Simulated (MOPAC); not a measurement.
# C2H6ClFGeSe (SMILES C[Se][Ge]([CH3])([F])[Cl]) at AM1

Aim: the adiabatic ionisation energy of C2H6ClFGeSe at AM1, from 2 runs. 

The results are computed with MOPAC 23.2.5.

16 further runs of the same task are left out: 2 that didn't finish, 14 set aside as unsound or not needed.

## Step 1: The molecule

C2H6ClFGeSe: 12 atoms, total charge 0, spin state singlet. As SMILES, `C[Se][Ge]([CH3])([F])[Cl]`. All atoms were displaced at random from a relaxed shape. The run starts from this shape.

Bond lengths: C1–Se2 1.981 Å, Se2–Ge3 2.322 Å, Ge3–C4 1.909 Å, Ge3–F5 1.731 Å, Ge3–Cl6 2.165 Å, C1–H7 1.083 Å, C1–H8 1.071 Å, C1–H9 1.096 Å, C4–H10 1.106 Å, C4–H11 1.088 Å, C4–H12 1.074 Å. Some angles: C1–Se2–Ge3 95.6°, Se2–Ge3–C4 119.9°, Se2–Ge3–F5 104.5°, Se2–Ge3–Cl6 109.3°, C4–Ge3–F5 108.2°, C4–Ge3–Cl6 108.4°, F5–Ge3–Cl6 105.8°, Se2–C1–H7 104.2°, Se2–C1–H8 109.8°, Se2–C1–H9 110.1°.

## Step 2: A geometry optimisation at AM1

job.mop reads:

```
AM1 DISP GRADIENTS MULLIK GNORM=0.01 CYCLES=300 AUX(PRECISION=6) T=10M THREADS=1
C2H6ClFGeSe
C[Se][Ge]([CH3])([F])[Cl]
C     -1.018487 1    -1.910049 1     0.645614 1
Se    -1.832818 1    -0.546425 1    -0.539122 1
Ge    -0.261809 1     1.105304 1    -0.099104 1
C      1.488595 1     0.976728 1    -0.851248 1
F     -0.992840 1     2.562685 1    -0.680339 1
Cl    -0.067835 1     1.356039 1     2.042411 1
H     -1.710995 1    -2.742004 1     0.609267 1
H     -0.949394 1    -1.528528 1     1.643892 1
H     -0.041396 1    -2.214753 1     0.253541 1
H      2.078720 1     1.862523 1    -0.550669 1
H      1.998177 1     0.092641 1    -0.475008 1
H      1.429483 1     0.950905 1    -1.922919 1
```

Launch:

```
$ mopac job.mop
```

job.out:

```text
MOPAC v23.2.5
AM1 CALCULATION RESULTS

 *  AM1        - The AM1 Hamiltonian to be used
 *  THREADS=1  - MULTI-THREADING NOT USED
 *  CYCLES=    - DO A MAXIMUM OF 300 STEPS
 *  GNORM      - EXIT WHEN GRADIENT NORM DROPS BELOW 0.010
 *  AUX        - OUTPUT AUXILIARY INFORMATION
 *  GRADIENTS  - ALL GRADIENTS TO BE PRINTED
 *  DISP       - PRINT DISPERSION AND HYDROGEN BOND ENERGIES
 *  MULLIK     - THE MULLIKEN ANALYSIS TO BE PERFORMED
AM1 DISP GRADIENTS MULLIK GNORM=0.01 CYCLES=300 AUX(PRECISION=6) T=10M THREADS=1
 C2H6ClFGeSe
 C[Se][Ge]([CH3])([F])[Cl]
   ATOM   CHEMICAL          X               Y               Z
  NUMBER   SYMBOL      (ANGSTROMS)     (ANGSTROMS)     (ANGSTROMS)

     1       C         -1.01848700  *  -1.91004900  *   0.64561400  *
     2      Se         -1.83281800  *  -0.54642500  *  -0.53912200  *
     3      Ge         -0.26180900  *   1.10530400  *  -0.09910400  *
     4       C          1.48859500  *   0.97672800  *  -0.85124800  *
     5       F         -0.99284000  *   2.56268500  *  -0.68033900  *
     6      Cl         -0.06783500  *   1.35603900  *   2.04241100  *
     7       H         -1.71099500  *  -2.74200400  *   0.60926700  *
     8       H         -0.94939400  *  -1.52852800  *   1.64389200  *
     9       H         -0.04139600  *  -2.21475300  *   0.25354100  *
    10       H          2.07872000  *   1.86252300  *  -0.55066900  *
    11       H          1.99817700  *   0.09264100  *  -0.47500800  *
    12       H          1.42948300  *   0.95090500  *  -1.92291900  *

          CARTESIAN COORDINATES

    NO.       ATOM           X           Y           Z

     1         C         -1.0185     -1.9100      0.6456
     2        Se         -1.8328     -0.5464     -0.5391
     3        Ge         -0.2618      1.1053     -0.0991
     4         C          1.4886      0.9767     -0.8512
     5         F         -0.9928      2.5627     -0.6803
     6        Cl         -0.0678      1.3560      2.0424
     7         H         -1.7110     -2.7420      0.6093
     8         H         -0.9494     -1.5285      1.6439
     9         H         -0.0414     -2.2148      0.2535
    10         H          2.0787      1.8625     -0.5507
    11         H          1.9982      0.0926     -0.4750
    12         H          1.4295      0.9509     -1.9229

           Empirical Formula: C2 H6 Se Ge F Cl  =    12 atoms

      MOLECULAR POINT GROUP   :   C1

      RHF CALCULATION, NO. OF DOUBLY OCCUPIED LEVELS = 19

          Geometry optimization using EF

          DIAGONAL MATRIX USED AS START HESSIAN

 CYCLE:     1 TIME:   0.000 TIME LEFT: 10.00M  GRAD.:    88.955 HEAT: -98.87202
 CYCLE:     2 TIME:   0.000 TIME LEFT: 10.00M  GRAD.:    61.196 HEAT: -101.6829
 CYCLE:     3 TIME:   0.000 TIME LEFT: 10.00M  GRAD.:    69.089 HEAT: -102.1852
 CYCLE:     4 TIME:   0.008 TIME LEFT: 10.00M  GRAD.:    38.558 HEAT: -103.5267
 CYCLE:     5 TIME:   0.000 TIME LEFT: 10.00M  GRAD.:    39.502 HEAT: -103.6555
 CYCLE:     6 TIME:   0.000 TIME LEFT: 10.00M  GRAD.:    19.565 HEAT: -104.0877
 CYCLE:     7 TIME:   0.000 TIME LEFT: 10.00M  GRAD.:    12.577 HEAT: -104.2364
 CYCLE:     8 TIME:   0.000 TIME LEFT: 10.00M  GRAD.:     9.649 HEAT: -104.3209
 CYCLE:     9 TIME:   0.008 TIME LEFT: 10.00M  GRAD.:    13.461 HEAT: -104.3527
 CYCLE:    10 TIME:   0.000 TIME LEFT: 10.00M  GRAD.:     7.434 HEAT: -104.4428
 CYCLE:    11 TIME:   0.000 TIME LEFT: 10.00M  GRAD.:     8.792 HEAT: -104.4577
 CYCLE:    12 TIME:   0.000 TIME LEFT: 10.00M  GRAD.:     4.527 HEAT: -104.4844
 CYCLE:    13 TIME:   0.000 TIME LEFT: 10.00M  GRAD.:     3.808 HEAT: -104.4910
 CYCLE:    14 TIME:   0.000 TIME LEFT: 10.00M  GRAD.:     2.520 HEAT: -104.4997
 CYCLE:    15 TIME:   0.008 TIME LEFT: 10.00M  GRAD.:     2.312 HEAT: -104.5099
 CYCLE:    16 TIME:   0.000 TIME LEFT: 10.00M  GRAD.:     2.626 HEAT: -104.5205
 CYCLE:    17 TIME:   0.000 TIME LEFT: 10.00M  GRAD.:     2.325 HEAT: -104.5266
 CYCLE:    18 TIME:   0.000 TIME LEFT: 10.00M  GRAD.:     1.706 HEAT: -104.5322
 CYCLE:    19 TIME:   0.000 TIME LEFT: 10.00M  GRAD.:     1.459 HEAT: -104.5377
 CYCLE:    20 TIME:   0.008 TIME LEFT: 10.00M  GRAD.:     1.165 HEAT: -104.5428
 CYCLE:    21 TIME:   0.000 TIME LEFT: 10.00M  GRAD.:     0.974 HEAT: -104.5450
 CYCLE:    22 TIME:   0.000 TIME LEFT: 10.00M  GRAD.:     0.941 HEAT: -104.5474
 CYCLE:    23 TIME:   0.000 TIME LEFT: 10.00M  GRAD.:     1.050 HEAT: -104.5494
 CYCLE:    24 TIME:   0.000 TIME LEFT: 10.00M  GRAD.:     1.246 HEAT: -104.5526
 CYCLE:    25 TIME:   0.008 TIME LEFT: 10.00M  GRAD.:     1.350 HEAT: -104.5574
 CYCLE:    26 TIME:   0.000 TIME LEFT: 10.00M  GRAD.:     0.950 HEAT: -104.5598
 CYCLE:    27 TIME:   0.000 TIME LEFT: 10.00M  GRAD.:     1.149 HEAT: -104.5605
 CYCLE:    28 TIME:   0.000 TIME LEFT: 10.00M  GRAD.:     0.546 HEAT: -104.5624
 CYCLE:    29 TIME:   0.000 TIME LEFT: 10.00M  GRAD.:     0.466 HEAT: -104.5628
 CYCLE:    30 TIME:   0.000 TIME LEFT: 10.00M  GRAD.:     0.632 HEAT: -104.5643
 CYCLE:    31 TIME:   0.008 TIME LEFT: 10.00M  GRAD.:     0.418 HEAT: -104.5647
 CYCLE:    32 TIME:   0.000 TIME LEFT: 10.00M  GRAD.:     0.415 HEAT: -104.5651
 CYCLE:    33 TIME:   0.000 TIME LEFT: 10.00M  GRAD.:     0.368 HEAT: -104.5653
 CYCLE:    34 TIME:   0.000 TIME LEFT: 10.00M  GRAD.:     0.690 HEAT: -104.5663
 CYCLE:    35 TIME:   0.000 TIME LEFT: 10.00M  GRAD.:     0.588 HEAT: -104.5674
 CYCLE:    36 TIME:   0.008 TIME LEFT: 10.00M  GRAD.:     0.939 HEAT: -104.5699
 CYCLE:    37 TIME:   0.000 TIME LEFT: 10.00M  GRAD.:     0.474 HEAT: -104.5721
 CYCLE:    38 TIME:   0.000 TIME LEFT: 10.00M  GRAD.:     0.458 HEAT: -104.5731
 CYCLE:    39 TIME:   0.000 TIME LEFT: 10.00M  GRAD.:     0.592 HEAT: -104.5745
 CYCLE:    40 TIME:   0.000 TIME LEFT: 10.00M  GRAD.:     0.546 HEAT: -104.5753
 CYCLE:    41 TIME:   0.000 TIME LEFT: 10.00M  GRAD.:     0.751 HEAT: -104.5771
 CYCLE:    42 TIME:   0.008 TIME LEFT: 10.00M  GRAD.:     0.600 HEAT: -104.5784
 CYCLE:    43 TIME:   0.000 TIME LEFT: 10.00M  GRAD.:     1.066 HEAT: -104.5820
 CYCLE:    44 TIME:   0.000 TIME LEFT: 10.00M  GRAD.:     0.948 HEAT: -104.5836
 CYCLE:    45 TIME:   0.008 TIME LEFT: 10.00M  GRAD.:     1.834 HEAT: -104.5914
 CYCLE:    46 TIME:   0.000 TIME LEFT: 10.00M  GRAD.:     1.624 HEAT: -104.5948
 CYCLE:    47 TIME:   0.000 TIME LEFT: 10.00M  GRAD.:     0.932 HEAT: -104.5996
 CYCLE:    48 TIME:   0.000 TIME LEFT: 10.00M  GRAD.:     1.169 HEAT: -104.6010
 CYCLE:    49 TIME:   0.000 TIME LEFT: 10.00M  GRAD.:     0.718 HEAT: -104.6022
 CYCLE:    50 TIME:   0.000 TIME LEFT: 10.00M  GRAD.:     0.629 HEAT: -104.6036
 CYCLE:    51 TIME:   0.008 TIME LEFT: 10.00M  GRAD.:     1.461 HEAT: -104.6084
 CYCLE:    52 TIME:   0.000 TIME LEFT: 10.00M  GRAD.:     1.227 HEAT: -104.6110
 CYCLE:    53 TIME:   0.008 TIME LEFT: 10.00M  GRAD.:     4.863 HEAT: -104.6041
 CYCLE:    54 TIME:   0.000 TIME LEFT: 10.00M  GRAD.:     0.923 HEAT: -104.6171
 CYCLE:    55 TIME:   0.000 TIME LEFT: 10.00M  GRAD.:     2.694 HEAT: -104.6089
 CYCLE:    56 TIME:   0.000 TIME LEFT: 10.00M  GRAD.:     3.529 HEAT: -104.6143
 CYCLE:    57 TIME:   0.000 TIME LEFT: 10.00M  GRAD.:     1.192 HEAT: -104.6206
 CYCLE:    58 TIME:   0.008 TIME LEFT: 10.00M  GRAD.:     0.837 HEAT: -104.6227
 CYCLE:    59 TIME:   0.000 TIME LEFT: 10.00M  GRAD.:     0.699 HEAT: -104.6241
 CYCLE:    60 TIME:   0.000 TIME LEFT: 10.00M  GRAD.:     1.333 HEAT: -104.6269
 CYCLE:    61 TIME:   0.000 TIME LEFT: 10.00M  GRAD.:     0.895 HEAT: -104.6290
 CYCLE:    62 TIME:   0.000 TIME LEFT: 10.00M  GRAD.:     0.831 HEAT: -104.6322
 CYCLE:    63 TIME:   0.008 TIME LEFT: 10.00M  GRAD.:     0.728 HEAT: -104.6346
 CYCLE:    64 TIME:   0.000 TIME LEFT: 10.00M  GRAD.:     0.640 HEAT: -104.6381
 CYCLE:    65 TIME:   0.000 TIME LEFT: 10.00M  GRAD.:     0.325 HEAT: -104.6404
 CYCLE:    66 TIME:   0.000 TIME LEFT: 10.00M  GRAD.:     0.189 HEAT: -104.6408
 CYCLE:    67 TIME:   0.008 TIME LEFT: 10.00M  GRAD.:     0.188 HEAT: -104.6412
 CYCLE:    68 TIME:   0.000 TIME LEFT: 10.00M  GRAD.:     1.074 HEAT: -104.6405
 CYCLE:    69 TIME:   0.000 TIME LEFT: 10.00M  GRAD.:     0.297 HEAT: -104.6418
 CYCLE:    70 TIME:   0.000 TIME LEFT: 10.00M  GRAD.:     0.354 HEAT: -104.6420
 CYCLE:    71 TIME:   0.000 TIME LEFT: 10.00M  GRAD.:     0.187 HEAT: -104.6423
 CYCLE:    72 TIME:   0.008 TIME LEFT: 10.00M  GRAD.:     0.585 HEAT: -104.6408
 CYCLE:    73 TIME:   0.000 TIME LEFT: 10.00M  GRAD.:     0.127 HEAT: -104.6426
 CYCLE:    74 TIME:   0.000 TIME LEFT: 10.00M  GRAD.:     0.095 HEAT: -104.6427
 CYCLE:    75 TIME:   0.000 TIME LEFT: 10.00M  GRAD.:     0.209 HEAT: -104.6429
 CYCLE:    76 TIME:   0.000 TIME LEFT: 10.00M  GRAD.:     0.056 HEAT: -104.6429
 CYCLE:    77 TIME:   0.000 TIME LEFT: 10.00M  GRAD.:     0.031 HEAT: -104.6430
 CYCLE:    78 TIME:   0.008 TIME LEFT: 10.00M  GRAD.:     0.051 HEAT: -104.6430
 CYCLE:    79 TIME:   0.000 TIME LEFT: 10.00M  GRAD.:     0.624 HEAT: -104.6424
 CYCLE:    80 TIME:   0.000 TIME LEFT: 10.00M  GRAD.:     0.073 HEAT: -104.6431
 CYCLE:    81 TIME:   0.000 TIME LEFT: 10.00M  GRAD.:     0.084 HEAT: -104.6429
 CYCLE:    82 TIME:   0.000 TIME LEFT: 10.00M  GRAD.:     0.044 HEAT: -104.6430
 CYCLE:    83 TIME:   0.008 TIME LEFT: 10.00M  GRAD.:     0.021 HEAT: -104.6430
 CYCLE:    84 TIME:   0.000 TIME LEFT: 10.00M  GRAD.:     0.020 HEAT: -104.6430
 CYCLE:    85 TIME:   0.000 TIME LEFT: 10.00M  GRAD.:     0.150 HEAT: -104.6430
 CYCLE:    86 TIME:   0.000 TIME LEFT: 10.00M  GRAD.:     0.025 HEAT: -104.6430
 CYCLE:    87 TIME:   0.000 TIME LEFT: 10.00M  GRAD.:     0.041 HEAT: -104.6430
 CYCLE:    88 TIME:   0.000 TIME LEFT: 10.00M  GRAD.:     0.026 HEAT: -104.6430
 CYCLE:    89 TIME:   0.008 TIME LEFT: 10.00M  GRAD.:     0.206 HEAT: -104.6430
 CYCLE:    90 TIME:   0.000 TIME LEFT: 10.00M  GRAD.:     0.037 HEAT: -104.6430
 CYCLE:    91 TIME:   0.000 TIME LEFT: 10.00M  GRAD.:     0.070 HEAT: -104.6430

 HEAT OF FORMATION IS ESSENTIALLY STATIONARY

 -------------------------------------------------------------------------------
 AM1 DISP GRADIENTS MULLIK GNORM=0.01 CYCLES=300 AUX(PRECISION=6) T=10M THREADS=1
 C2H6ClFGeSe
 C[Se][Ge]([CH3])([F])[Cl]

     GEOMETRY OPTIMISED USING EIGENVECTOR FOLLOWING (EF).
     SCF FIELD WAS ACHIEVED

                              AM1 CALCULATION

          FINAL HEAT OF FORMATION =       -104.64302 KCAL/MOL =    -437.82639 KJ/MOL

          TOTAL ENERGY            =     -32929.54445 KCAL/MOL = ELECTRONIC ENERGY + CORE-CORE REPULSION
          ENERGY OF ATOMS         =      32824.90143 KCAL/MOL
                              SUM =       -104.64302 KCAL/MOL
          DISPERSION ENERGY       =          0.00000 KCAL/MOL
                              SUM =       -104.64302 KCAL/MOL = FINAL HEAT OF FORMATION

          TOTAL ENERGY            =      -1427.96020 EV
          ELECTRONIC ENERGY       =      -4239.32628 EV
          CORE-CORE REPULSION     =       2811.36608 EV
          COSMO AREA              =        164.05 SQUARE ANGSTROMS
          COSMO VOLUME            =        166.39 CUBIC ANGSTROMS

          GRADIENT NORM           =          0.06979          =       0.02015 PER ATOM
          IONIZATION POTENTIAL    =          8.492934 EV
          HOMO LUMO ENERGIES (EV) =         -8.493 -2.529
          NO. OF FILLED LEVELS    =         19
          MOLECULAR WEIGHT        =        236.0708         POINT GROUP:  C1

          MOLECULAR DIMENSIONS (Angstroms)

            Atom       Atom       Distance
            H    10    H     7     6.41884
            H    12   Cl     6     3.96151
            H     9    F     5     3.80736

          SCF CALCULATIONS        =        101

          WALL-CLOCK TIME         =      0.148 SECONDS
          COMPUTATION TIME        =      0.147 SECONDS

       FINAL  POINT  AND  DERIVATIVES

   PARAMETER     ATOM    TYPE            VALUE        GRADIENT
      1          1  C    CARTESIAN X    -1.276461      0.004212  KCAL/ANGSTROM
      2          1  C    CARTESIAN Y    -1.864102      0.005472  KCAL/ANGSTROM
      3          1  C    CARTESIAN Z     0.848346     -0.006388  KCAL/ANGSTROM
      4          2 Se    CARTESIAN X    -1.701073      0.014837  KCAL/ANGSTROM
      5          2 Se    CARTESIAN Y    -0.722166     -0.013094  KCAL/ANGSTROM
      6          2 Se    CARTESIAN Z    -0.676134      0.029292  KCAL/ANGSTROM
      7          3 Ge    CARTESIAN X    -0.245487     -0.022364  KCAL/ANGSTROM
      8          3 Ge    CARTESIAN Y     1.174570     -0.016627  KCAL/ANGSTROM
      9          3 Ge    CARTESIAN Z    -0.083162      0.012933  KCAL/ANGSTROM
     10          4  C    CARTESIAN X     1.515120     -0.012164  KCAL/ANGSTROM
     11          4  C    CARTESIAN Y     1.133312      0.018786  KCAL/ANGSTROM
     12          4  C    CARTESIAN Z    -0.986762      0.004168  KCAL/ANGSTROM
     13          5  F    CARTESIAN X    -1.009868      0.003852  KCAL/ANGSTROM
     14          5  F    CARTESIAN Y     2.628546      0.001303  KCAL/ANGSTROM
     15          5  F    CARTESIAN Z    -0.552594     -0.009092  KCAL/ANGSTROM
     16          6 Cl    CARTESIAN X     0.019460     -0.000447  KCAL/ANGSTROM
     17          6 Cl    CARTESIAN Y     1.224580     -0.002992  KCAL/ANGSTROM
     18          6 Cl    CARTESIAN Z     2.044651     -0.000286  KCAL/ANGSTROM
     19          7  H    CARTESIAN X    -2.035693      0.000580  KCAL/ANGSTROM
     20          7  H    CARTESIAN Y    -2.669995      0.010073  KCAL/ANGSTROM
     21          7  H    CARTESIAN Z     0.803898     -0.004930  KCAL/ANGSTROM
     22          8  H    CARTESIAN X    -1.368292     -0.000781  KCAL/ANGSTROM
     23          8  H    CARTESIAN Y    -1.275232     -0.003456  KCAL/ANGSTROM
     24          8  H    CARTESIAN Z     1.780913     -0.007263  KCAL/ANGSTROM
     25          9  H    CARTESIAN X    -0.254834     -0.017171  KCAL/ANGSTROM
     26          9  H    CARTESIAN Y    -2.265339      0.009464  KCAL/ANGSTROM
     27          9  H    CARTESIAN Z     0.712347     -0.008437  KCAL/ANGSTROM
     28         10  H    CARTESIAN X     2.102896      0.009335  KCAL/ANGSTROM
     29         10  H    CARTESIAN Y     2.013225      0.010422  KCAL/ANGSTROM
     30         10  H    CARTESIAN Z    -0.659321     -0.002952  KCAL/ANGSTROM
     31         11  H    CARTESIAN X     2.051770      0.013456  KCAL/ANGSTROM
     32         11  H    CARTESIAN Y     0.203141     -0.026994  KCAL/ANGSTROM
     33         11  H    CARTESIAN Z    -0.720289      0.002512  KCAL/ANGSTROM
     34         12  H    CARTESIAN X     1.359329      0.006654  KCAL/ANGSTROM
     35         12  H    CARTESIAN Y     1.177220      0.007643  KCAL/ANGSTROM
     36         12  H    CARTESIAN Z    -2.081979     -0.009556  KCAL/ANGSTROM

   ATOM   CHEMICAL          X               Y               Z
  NUMBER   SYMBOL      (ANGSTROMS)     (ANGSTROMS)     (ANGSTROMS)

     1       C         -1.27646084  *  -1.86410204  *   0.84834553  *
     2      Se         -1.70107316  *  -0.72216630  *  -0.67613408  *
     3      Ge         -0.24548742  *   1.17456999  *  -0.08316231  *
     4       C          1.51512023  *   1.13331227  *  -0.98676168  *
     5       F         -1.00986842  *   2.62854593  *  -0.55259392  *
     6      Cl          0.01946016  *   1.22458031  *   2.04465120  *
     7       H         -2.03569277  *  -2.66999462  *   0.80389829  *
     8       H         -1.36829188  *  -1.27523249  *   1.78091298  *
     9       H         -0.25483439  *  -2.26533877  *   0.71234749  *
    10       H          2.10289639  *   2.01322478  *  -0.65932133  *
    11       H          2.05176950  *   0.20314097  *  -0.72028875  *
    12       H          1.35932862  *   1.17721955  *  -2.08197902  *

                             CARTESIAN COORDINATES

   1    C       -1.276460842    -1.864102039     0.848345529
   2   Se       -1.701073163    -0.722166298    -0.676134076
   3   Ge       -0.245487417     1.174569990    -0.083162307
   4    C        1.515120227     1.133312270    -0.986761684
   5    F       -1.009868418     2.628545929    -0.552593919
   6   Cl        0.019460162     1.224580306     2.044651199
   7    H       -2.035692767    -2.669994617     0.803898291
   8    H       -1.368291884    -1.275232488     1.780912981
   9    H       -0.254834385    -2.265338775     0.712347494
  10    H        2.102896387     2.013224784    -0.659321327
  11    H        2.051769504     0.203140972    -0.720288748
  12    H        1.359328617     1.177219552    -2.081979021

           Empirical Formula: C2 H6 Se Ge F Cl  =    12 atoms

      MOLECULAR POINT GROUP   :   C1

                  EIGENVALUES
 -47.15361 -36.72130 -29.61964 -28.99848 -19.82205 -15.85221 -15.69121 -15.18506
 -14.76956 -14.60518 -14.11886 -14.08735 -13.83597 -12.78535 -12.53709 -12.17006
 -11.83246 -10.48842  -8.49293  -2.52858  -1.07348  -0.29659   0.13647   1.16379
   3.77628   3.81679   3.87804   3.88865   4.17625   4.50227

              NET ATOMIC CHARGES AND DIPOLE CONTRIBUTIONS

  ATOM NO.   TYPE          CHARGE      No. of ELECS.   s-Pop       p-Pop
    1          C          -0.294751        4.2948     1.27261     3.02214
    2         Se          -0.133988        6.1340     1.97287     4.16111
    3         Ge           1.068130        2.9319     0.80951     2.12236
    4          C          -0.483300        4.4833     1.26449     3.21881
    5          F          -0.420319        7.4203     1.90461     5.51571
    6         Cl          -0.360547        7.3605     1.98325     5.37730
    7          H           0.114947        0.8851     0.88505
    8          H           0.110504        0.8895     0.88950
    9          H           0.099583        0.9004     0.90042
   10          H           0.100724        0.8993     0.89928
   11          H           0.098232        0.9018     0.90177
   12          H           0.100785        0.8992     0.89922
 DIPOLE           X         Y         Z       TOTAL
 POINT-CHG.     0.802    -2.523    -1.264     2.934
 HYBRID         0.602     0.738     0.600     1.126
 SUM            1.404    -1.785    -0.664     2.366

          ATOMIC ORBITAL ELECTRON POPULATIONS

     Atom    s        px        py        pz
    1  C   1.27261   1.04385   1.00827   0.97002
    2 Se   1.97287   1.60647   1.25828   1.29637
    3 Ge   0.80951   0.78484   0.67217   0.66535
    4  C   1.26449   1.09585   1.05484   1.06812
    5  F   1.90461   1.88701   1.70534   1.92335
    6 Cl   1.98325   1.97394   1.97989   1.42347
    7  H   0.88505
    8  H   0.88950
    9  H   0.90042
   10  H   0.89928
   11  H   0.90177
   12  H   0.89922

           MULLIKEN POPULATION ANALYSIS

        MULLIKEN POPULATIONS AND CHARGES

      NO.  ATOM   POPULATION      CHARGE
        1    C     4.461779     -0.461779
        2   Se     6.167975     -0.167975
        3   Ge     2.757269      1.242731
        4    C     4.667772     -0.667772
        5    F     7.457552     -0.457552
        6   Cl     7.408133     -0.408133
        7    H     0.829692      0.170308
        8    H     0.834429      0.165571
        9    H     0.847011      0.152989
       10    H     0.855911      0.144089
       11    H     0.857427      0.142573
       12    H     0.855049      0.144951

 *                    *
 * JOB ENDED NORMALLY *
 *                    *

 TOTAL JOB TIME:             0.15 SECONDS

 == MOPAC DONE ==
```

Run time: 0.18 s. Hardware: 1 thread of Intel Xeon 6975P-C (Granite Rapids), shared host.

Step by step:

```tsv
step	energy from the first frame kept (eV)	largest force (eV/Å)
0	0.0000	2.0677
4	-0.2074	1.0331
8	-0.2377	0.2632
12	-0.2437	0.1011
16	-0.2452	0.0493
20	-0.2460	0.0193
24	-0.2465	0.0322
28	-0.2468	0.0101
32	-0.2469	0.0087
36	-0.2472	0.0083
40	-0.2474	0.0175
44	-0.2480	0.0462
48	-0.2485	0.0140
52	-0.2486	0.1370
56	-0.2493	0.0260
60	-0.2496	0.0197
64	-0.2501	0.0071
68	-0.2502	0.0061
72	-0.2502	0.0028
76	-0.2503	0.0007
80	-0.2502	0.0016
84	-0.2503	0.0038
88	-0.2503	0.0049
90	-0.2503	0.0015
```

After the run. Bond lengths: C1–Se2 1.952 Å, Se2–Ge3 2.463 Å, Ge3–C4 1.979 Å, Ge3–F5 1.708 Å, Ge3–Cl6 2.145 Å, C1–H7 1.108 Å, C1–H8 1.107 Å, C1–H9 1.106 Å, C4–H10 1.108 Å, C4–H11 1.106 Å, C4–H12 1.107 Å. Some angles: C1–Se2–Ge3 97.7°, Se2–Ge3–C4 113.6°, Se2–Ge3–F5 109.0°, Se2–Ge3–Cl6 109.3°, C4–Ge3–F5 106.9°, C4–Ge3–Cl6 110.1°, F5–Ge3–Cl6 107.9°, Se2–C1–H7 104.2°, Se2–C1–H8 109.2°, Se2–C1–H9 108.5°.

[end of part 1 of 2]
